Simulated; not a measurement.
# In4Ag: random occupations of a lattice, part 2 of 3

This session takes In4Ag and sets out to place the elements on a lattice in several ways and compare the relaxed cells.

DFT PBE, scalar-relativistic, plane waves, PAW. Earlier steps stand in the parts before.

**3. The output, continued: elements placed on the bcc lattice with like neighbours**

The log, continued:

```text
basis re-selected at this cell: Δ(F+E_penalty+E_count) = -3.897e-3 eV, ΔP = -0.003 GPa vs the last step (what re-selecting the basis moved, of the pressure what is left beyond the Pulay correction that the steps carried, after the strain that the cell walked since its last selection, with what the two solves' SCF thresholds leave and, on support functions, any second-order correction that the steps lacked; it is no measure of the basis error at this ecutwfc). The dense FFT grid was sized anew with the basis: this SCF ran on 60×60×48 points, the steps before it on 60×60×60, so part of this shift can come from that change (see relax.cell in the input reference). This SCF's stress stands 9.42e-2 GPa from its target on what of the cell is left free (relax.cell.stress_tol is 3.00e-1 GPa) and its largest allowed force component is 3.67e-2 eV/Å (relax.f_tol is 4.00e-2 eV/Å): within both
SCF converged after 5 iterations
Free energy (F): -119927.907913 eV
Harris-Foulkes:  -119927.907913 eV  (|F-HF|=1.46e-10)
Internal energy: -119927.892917 eV  (E = F + TS)
E sigma→0 (E₀):  -119927.900415 eV
Entropy (-TS):   -0.014996 eV (-0.750 meV/atom)
Fermi energy:    10.144128 eV
--- Per-component energies (eV) ---
  E_band       = -1849.735070
  E_kinetic    = 5966.129788
  E_local      = -31539.779585  (includes V_loc(G=0)·N_el)
  E_nonlocal   = 6176.592737
  E_hartree    = 13258.718028
  E_xc         = -4190.480294
  E_vxc        = -2533.041423  (∫ρ·V_xc dr)
  E_paw        = -82046.684536  (= ΣΔE_a)
  E_vpaw       = -6437.071904  (= ΣTr[D̂ρ^β])
  E_aug_tail   = 0.001665  (compensation charges beyond the density's cutoff)
  E_ewald      = -27552.390719
  E_smearing   = -0.014996  (= −TS)
  E_closure    = 0.000000  (closes the sum)
  Σ components = -119927.907913   (vs F -119927.907913, Δ=0.00e0)
--- Forces (eV/Å), atoms counted from 1 ---
  atom   1  Ag     0.01037136    -0.03665804     0.00694951
  atom   2  Ag    -0.00402818     0.01555857     0.02352745
  atom   3  Ag     0.00127351     0.00359770    -0.00537957
  atom   4  Ag    -0.01307162     0.02275402     0.00031908
  atom   5  In     0.02295702     0.02910069    -0.02189592
  atom   6  In     0.01014844     0.00275563    -0.00892684
  atom   7  In    -0.00515865     0.01377780     0.00886116
  atom   8  In     0.01768341    -0.00831683    -0.00742569
  atom   9  In    -0.02737225     0.00281017     0.02792192
  atom  10  In    -0.01547385     0.01215142    -0.00228267
  atom  11  In     0.00412944    -0.03282847    -0.00648113
  atom  12  In     0.01403922    -0.00387284    -0.00058448
  atom  13  In     0.00171130    -0.01006649    -0.00318277
  atom  14  In    -0.00417298     0.00521688     0.00437586
  atom  15  In    -0.00370653    -0.03303062    -0.00899042
  atom  16  In     0.01887360     0.00536571    -0.00941043
  atom  17  In    -0.02462357     0.00478929    -0.01658669
  atom  18  In     0.01686266     0.02814583     0.00090928
  atom  19  In    -0.02203107     0.00349150     0.02510114
  atom  20  In     0.00158894    -0.02474346    -0.00681877
  max |Σ_I F_I| component: 1.53e-6 eV/Å
--- Stress (GPa, compression-positive) ---
        0.026080      -0.004108      -0.039780
       -0.004108       0.092811      -0.015144
       -0.039780      -0.015144      -0.075563
  P = ⅓ Tr σ = 0.0144 GPa (0.144 kbar)
--- Band table (eV) ---
  k-point 0: bands = ["-82.0859", "-81.9873", "-81.9557", "-81.9317", "-45.5828", "-45.5678", "-45.5312", "-45.4910", "-45.4708", "-45.4627", "-45.4414", "-45.4352", "-45.4291", "-45.4056", "-45.4020", "-45.3762", "-4.4602", "-4.4447", "-4.4326", "-4.4128", "-4.4030", "-4.3939", "-4.3802", "-4.3771", "-4.3679", "-4.3598", "-4.3509", "-4.3465", "-4.3365", "-4.3302", "-4.3272", "-4.3220", "-4.3104", "-4.3058", "-4.3044", "-4.3003", "-4.2842", "-4.2820", "-4.2743", "-4.2689", "-4.2615", "-4.2601", "-4.2520", "-4.2478", "-4.2356", "-4.2336", "-4.2269", "-4.2224", "-4.2163", "-4.2079", "-4.2040", "-4.2009", "-4.1942", "-4.1865", "-4.1776", "-4.1710", "-4.1658", "-4.1590", "-4.1555", "-4.1500", "-4.1470", "-4.1434", "-4.1403", "-4.1298", "-4.1225", "-4.1170", "-4.1108", "-4.1097", "-4.1038", "-4.0981", "-4.0894", "-4.0847", "-4.0814", "-4.0721", "-4.0624", "-4.0580", "-4.0520", "-4.0476", "-4.0442", "-4.0414", "-4.0323", "-4.0217", "-4.0175", "-4.0121", "-4.0099", "-4.0012", "-3.9988", "-3.9894", "-3.9850", "-3.9727", "-3.9654", "-3.9538", "-3.9503", "-3.9386", "-3.9307", "-3.8916", "1.6454", "2.9293", "3.0859", "3.6623", "3.8497", "3.9941", "4.1719", "4.2565", "4.4910", "4.6206", "4.8115", "4.9942", "5.0495", "5.1183", "5.1806", "5.2890", "5.3599", "5.4214", "5.4780", "5.5334", "5.5659", "5.6262", "5.7057", "5.7619", "5.8135", "5.8558", "5.8795", "6.0449", "6.1264", "6.2085", "6.6655", "6.8272", "7.2596", "7.6225", "7.8920", "8.0732", "8.4972", "8.7682", "8.8079", "8.9685", "9.0845", "9.3205", "9.4023", "9.6237", "9.7791", "9.8812", "10.2258", "10.4735", "10.5987", "10.7623", "11.0965", "11.2584", "11.4791", "11.7429", "12.0493", "12.2883", "12.5078", "12.7002", "12.9904", "13.1379", "13.3592", "13.4770", "13.7690", "14.0579", "14.4133", "14.5568", "14.7859", "14.9797", "15.2241", "15.2566", "15.4052", "15.5006", "15.7679", "15.8642", "15.9748"]
  k-point 1: bands = ["-82.0859", "-81.9873", "-81.9557", "-81.9317", "-45.5828", "-45.5678", "-45.5312", "-45.4910", "-45.4708", "-45.4627", "-45.4414", "-45.4352", "-45.4291", "-45.4056", "-45.4020", "-45.3762", "-4.4575", "-4.4418", "-4.4279", "-4.4166", "-4.4093", "-4.4059", "-4.3881", "-4.3751", "-4.3683", "-4.3583", "-4.3503", "-4.3425", "-4.3371", "-4.3307", "-4.3239", "-4.3181", "-4.3091", "-4.3066", "-4.2981", "-4.2924", "-4.2872", "-4.2803", "-4.2729", "-4.2691", "-4.2598", "-4.2532", "-4.2505", "-4.2459", "-4.2356", "-4.2348", "-4.2300", "-4.2182", "-4.2131", "-4.2104", "-4.2048", "-4.1982", "-4.1919", "-4.1862", "-4.1818", "-4.1759", "-4.1694", "-4.1660", "-4.1577", "-4.1528", "-4.1481", "-4.1450", "-4.1396", "-4.1310", "-4.1271", "-4.1228", "-4.1176", "-4.1082", "-4.1068", "-4.0917", "-4.0864", "-4.0790", "-4.0744", "-4.0680", "-4.0659", "-4.0612", "-4.0564", "-4.0504", "-4.0465", "-4.0394", "-4.0323", "-4.0262", "-4.0182", "-4.0114", "-4.0056", "-4.0012", "-3.9926", "-3.9873", "-3.9804", "-3.9749", "-3.9682", "-3.9578", "-3.9491", "-3.9369", "-3.9293", "-3.8912", "1.8498", "2.7339", "2.8853", "3.0464", "3.4799", "4.3493", "4.5272", "4.6424", "4.7583", "4.7993", "4.9296", "5.0096", "5.0995", "5.1716", "5.2498", "5.3026", "5.3955", "5.4565", "5.4808", "5.5426", "5.6242", "5.6826", "5.6988", "5.7695", "5.8772", "5.9515", "6.0493", "6.1247", "6.2300", "6.3209", "6.4945", "6.8577", "7.0176", "7.2559", "7.6179", "7.7825", "7.8393", "8.0589", "8.4173", "8.4986", "8.9154", "9.0404", "9.1208", "9.2095", "9.4486", "9.6258", "11.2014", "11.5400", "11.7157", "11.8481", "11.9251", "12.0483", "12.1915", "12.2915", "12.5355", "12.6734", "12.8262", "12.9035", "13.1443", "13.1924", "13.2724", "13.4381", "13.6963", "13.7464", "13.9035", "13.9688", "14.2291", "14.3057", "14.4583", "14.7049", "14.9447", "15.0655", "15.2825", "15.5153", "15.6223"]
  k-point 2: bands = ["-82.0859", "-81.9873", "-81.9557", "-81.9317", "-45.5828", "-45.5678", "-45.5312", "-45.4910", "-45.4708", "-45.4627", "-45.4414", "-45.4352", "-45.4291", "-45.4056", "-45.4020", "-45.3762", "-4.4588", "-4.4458", "-4.4259", "-4.4191", "-4.4065", "-4.3970", "-4.3861", "-4.3772", "-4.3720", "-4.3570", "-4.3483", "-4.3442", "-4.3386", "-4.3329", "-4.3247", "-4.3174", "-4.3125", "-4.3060", "-4.2988", "-4.2927", "-4.2856", "-4.2801", "-4.2747", "-4.2680", "-4.2603", "-4.2544", "-4.2473", "-4.2406", "-4.2362", "-4.2328", "-4.2274", "-4.2243", "-4.2136", "-4.2095", "-4.2048", "-4.2015", "-4.1967", "-4.1922", "-4.1828", "-4.1809", "-4.1719", "-4.1573", "-4.1551", "-4.1488", "-4.1444", "-4.1362", "-4.1340", "-4.1320", "-4.1252", "-4.1171", "-4.1136", "-4.1097", "-4.1031", "-4.1002", "-4.0946", "-4.0872", "-4.0780", "-4.0720", "-4.0686", "-4.0601", "-4.0551", "-4.0487", "-4.0436", "-4.0378", "-4.0309", "-4.0289", "-4.0173", "-4.0141", "-4.0088", "-3.9979", "-3.9915", "-3.9867", "-3.9805", "-3.9794", "-3.9619", "-3.9577", "-3.9460", "-3.9376", "-3.9297", "-3.8928", "1.7922", "2.5717", "2.9819", "3.4186", "3.7503", "4.0096", "4.3734", "4.5802", "4.7594", "4.8649", "4.9889", "5.0532", "5.0929", "5.1245", "5.1789", "5.2522", "5.3299", "5.4308", "5.5137", "5.5514", "5.5998", "5.6585", "5.7174", "5.7955", "5.8472", "5.9018", "6.0189", "6.0712", "6.2205", "6.2977", "6.4118", "6.7611", "6.7920", "7.2050", "7.2505", "7.4983", "7.9538", "8.5568", "8.9315", "9.1641", "9.2947", "9.4684", "9.6221", "9.7657", "9.8716", "10.0592", "10.4968", "10.7590", "10.9097", "11.1754", "11.3510", "11.5720", "11.7591", "12.0182", "12.1358", "12.2784", "12.3890", "12.7316", "13.0276", "13.2169", "13.3862", "13.5060", "13.6828", "13.8436", "14.0237", "14.1163", "14.3564", "14.6389", "14.7488", "14.8522", "15.1689", "15.2730", "15.4660", "15.6701", "15.7705"]
  k-point 3: bands = ["-82.0859", "-81.9873", "-81.9557", "-81.9317", "-45.5828", "-45.5678", "-45.5312", "-45.4910", "-45.4708", "-45.4627", "-45.4414", "-45.4352", "-45.4291", "-45.4056", "-45.4020", "-45.3762", "-4.4593", "-4.4413", "-4.4326", "-4.4131", "-4.4047", "-4.3968", "-4.3857", "-4.3761", "-4.3699", "-4.3588", "-4.3535", "-4.3434", "-4.3350", "-4.3306", "-4.3235", "-4.3211", "-4.3103", "-4.3088", "-4.3048", "-4.2956", "-4.2880", "-4.2835", "-4.2756", "-4.2693", "-4.2639", "-4.2570", "-4.2521", "-4.2427", "-4.2385", "-4.2313", "-4.2270", "-4.2180", "-4.2139", "-4.2069", "-4.2025", "-4.1973", "-4.1895", "-4.1854", "-4.1813", "-4.1766", "-4.1668", "-4.1649", "-4.1592", "-4.1495", "-4.1480", "-4.1430", "-4.1375", "-4.1317", "-4.1254", "-4.1187", "-4.1132", "-4.1059", "-4.1000", "-4.0954", "-4.0891", "-4.0853", "-4.0820", "-4.0704", "-4.0674", "-4.0616", "-4.0577", "-4.0521", "-4.0394", "-4.0375", "-4.0331", "-4.0267", "-4.0168", "-4.0080", "-4.0060", "-3.9987", "-3.9919", "-3.9887", "-3.9806", "-3.9708", "-3.9677", "-3.9612", "-3.9553", "-3.9376", "-3.9298", "-3.8915", "1.7972", "2.5574", "3.0024", "3.3889", "3.8017", "3.9718", "4.3869", "4.6198", "4.7392", "4.8069", "4.9517", "4.9944", "5.0712", "5.1576", "5.2539", "5.3014", "5.3519", "5.3995", "5.4947", "5.5628", "5.5968", "5.6872", "5.7260", "5.7819", "5.8950", "5.9143", "5.9920", "6.0730", "6.1456", "6.2762", "6.4644", "6.6850", "6.8624", "7.0828", "7.3705", "7.5999", "7.9854", "8.3000", "9.0220", "9.2511", "9.3082", "9.4568", "9.5787", "9.7285", "9.8905", "9.9766", "10.5419", "10.7198", "10.9451", "11.2445", "11.3806", "11.5949", "11.7078", "12.0144", "12.1009", "12.3886", "12.4746", "12.7069", "13.0253", "13.3118", "13.4186", "13.5788", "13.5916", "13.7620", "13.9059", "14.1619", "14.3455", "14.5893", "14.6618", "14.8198", "14.8955", "15.1534", "15.3476", "15.5993", "15.8796"]
--- Relaxed structure (21 steps of the walk, 19 accepted, 1 SCFs on fresh bases) ---
  F+E_penalty+E_count = -119927.90791271 eV   max|allowed force component| = 3.666e-2 eV/Å   (the final SCF, on the basis selected at the relaxed cell)
  cell:  # Å, volume = 518.3197 Å³
    - [-5.887027064340839, 6.011290365992654, -2.1662913663931507]
    - [-5.850557496794276, -2.1493208776960695, 5.95279312944421]
    - [1.436717252258378, 4.968047011115461, 4.94601934211358]
  atoms:
    - { symbol: Ag, position: [0.52793559986323, 1.0575310539603062, 0.5437319546654904] }
    - { symbol: Ag, position: [0.03457584936904162, 0.06910685787388426, 0.5462762662411528] }
    - { symbol: Ag, position: [0.5588010034337834, 0.7137798912561588, 0.5845418520334034] }
    - { symbol: Ag, position: [0.730820685380787, 0.21951657290153204, 0.7278603693433101] }
    - { symbol: In, position: [-0.016585596187378926, 1.0227133887420894, -0.036885100220646505] }
    - { symbol: In, position: [0.546862059637254, 0.4706605297373117, 0.9233964518489397] }
    - { symbol: In, position: [0.5483718145083718, 0.11048188834729974, 0.09658749903214678] }
    - { symbol: In, position: [0.2366922080162402, 0.5722025487569179, 0.19975338803714773] }
    - { symbol: In, position: [0.19542192267160768, 0.2290759724801192, 0.17535880229892387] }
    - { symbol: In, position: [0.6572604040843109, 0.7091069440510631, 0.17485321390751002] }
    - { symbol: In, position: [0.8055886264777828, 0.1967551710705295, 0.30411101718672945] }
    - { symbol: In, position: [0.3083981682822262, 0.8845304931331283, 0.381325996953428] }
    - { symbol: In, position: [0.5066572134127514, 0.41850361337605463, 0.4573429853934679] }
    - { symbol: In, position: [0.9357692280165321, 0.4548575328556517, 0.5124232545874383] }
    - { symbol: In, position: [0.9445251316763661, 0.8054580733714972, 0.34600531216965913] }
    - { symbol: In, position: [0.1995686619532589, 0.6259214804276169, 0.7292094216931786] }
    - { symbol: In, position: [0.23778744466404286, 0.23759141343400836, 0.7164420203819792] }
    - { symbol: In, position: [0.7788282087353056, 0.8557557286179488, 0.7498617218122914] }
    - { symbol: In, position: [0.9169880008072163, 0.4686986884791784, 0.9824047470558329] }
    - { symbol: In, position: [0.3642092289972727, 0.8772057842277075, 0.9133702051786161] }
```

It took 7.2 min on 4 threads of Arm Neoverse V1, shared host; peak memory 1.9 GiB.

The steps of the relaxation:

| step | energy from step 1 (eV/cell) | largest force component (eV/Å) | pressure (GPa) | volume (Å³) |
| --- | --- | --- | --- | --- |
| 1 | 0.0000 | 0.3878 | -0.11 | 511.20 |
| 2 | -0.2155 | 0.1105 | -0.01 | 509.51 |
| 3 | -0.2707 | 0.0881 | -0.02 | 508.98 |
| 4 | -0.4325 | 0.1698 | 0.35 | 505.62 |
| 5 | -0.5712 | 0.2143 | 0.66 | 506.49 |
| 6x | -0.5040 | 0.3501 | 0.83 | 512.97 |
| 7 | -0.6705 | 0.1273 | -0.02 | 514.00 |
| 8 | -0.7746 | 0.1145 | -0.12 | 516.11 |
| 9 | -0.8904 | 0.1373 | -0.10 | 516.75 |
| 10 | -1.0607 | 0.1841 | -0.12 | 516.03 |
| 11 | -1.2762 | 0.1625 | -0.06 | 514.03 |
| 12 | -1.4016 | 0.1407 | 0.09 | 511.79 |
| 13 | -1.5173 | 0.1154 | 0.13 | 512.35 |
| 14 | -1.6150 | 0.1677 | -0.01 | 514.54 |
| 15 | -1.6795 | 0.2197 | 0.10 | 515.07 |
| 16 | -1.7805 | 0.0770 | 0.03 | 516.08 |
| 17 | -1.7940 | 0.1597 | 0.11 | 516.96 |
| 18x | -1.7870 | 0.1014 | -0.04 | 518.16 |
| 19 | -1.8277 | 0.0511 | -0.03 | 517.80 |
| 20 | -1.8372 | 0.0320 | -0.04 | 518.43 |
| 21 | -1.8425 | 0.0368 | 0.02 | 518.32 |
| 22 | -1.8464 | 0.0367 | 0.01 | 518.32 |

Step 1 is the start. Step 22 repeats the geometry before on a plane-wave basis chosen anew for that cell, so the energy can jump there without any move; the table keeps such jumps. 2 steps were tried and not accepted (6, 18; marked x where the table lists them).

| input's cell | before | after | change |
| --- | --- | --- | --- |
| a (Å) | 8.089 | 8.688 | +7.4 % |
| b (Å) | 8.089 | 8.619 | +6.6 % |
| c (Å) | 8.089 | 7.156 | -11.5 % |
| α (°) | 80.92 | 80.33 | -0.58° |
| β (°) | 80.92 | 80.10 | -0.82° |
| γ (°) | 80.92 | 83.38 | +2.47° |
| volume (Å³/atom) | 25.56 | 25.92 | +1.4 % |

The atom that moved most is In8, by 1.43 Å, apart from the change of the cell.

[end of part 2 of 3]
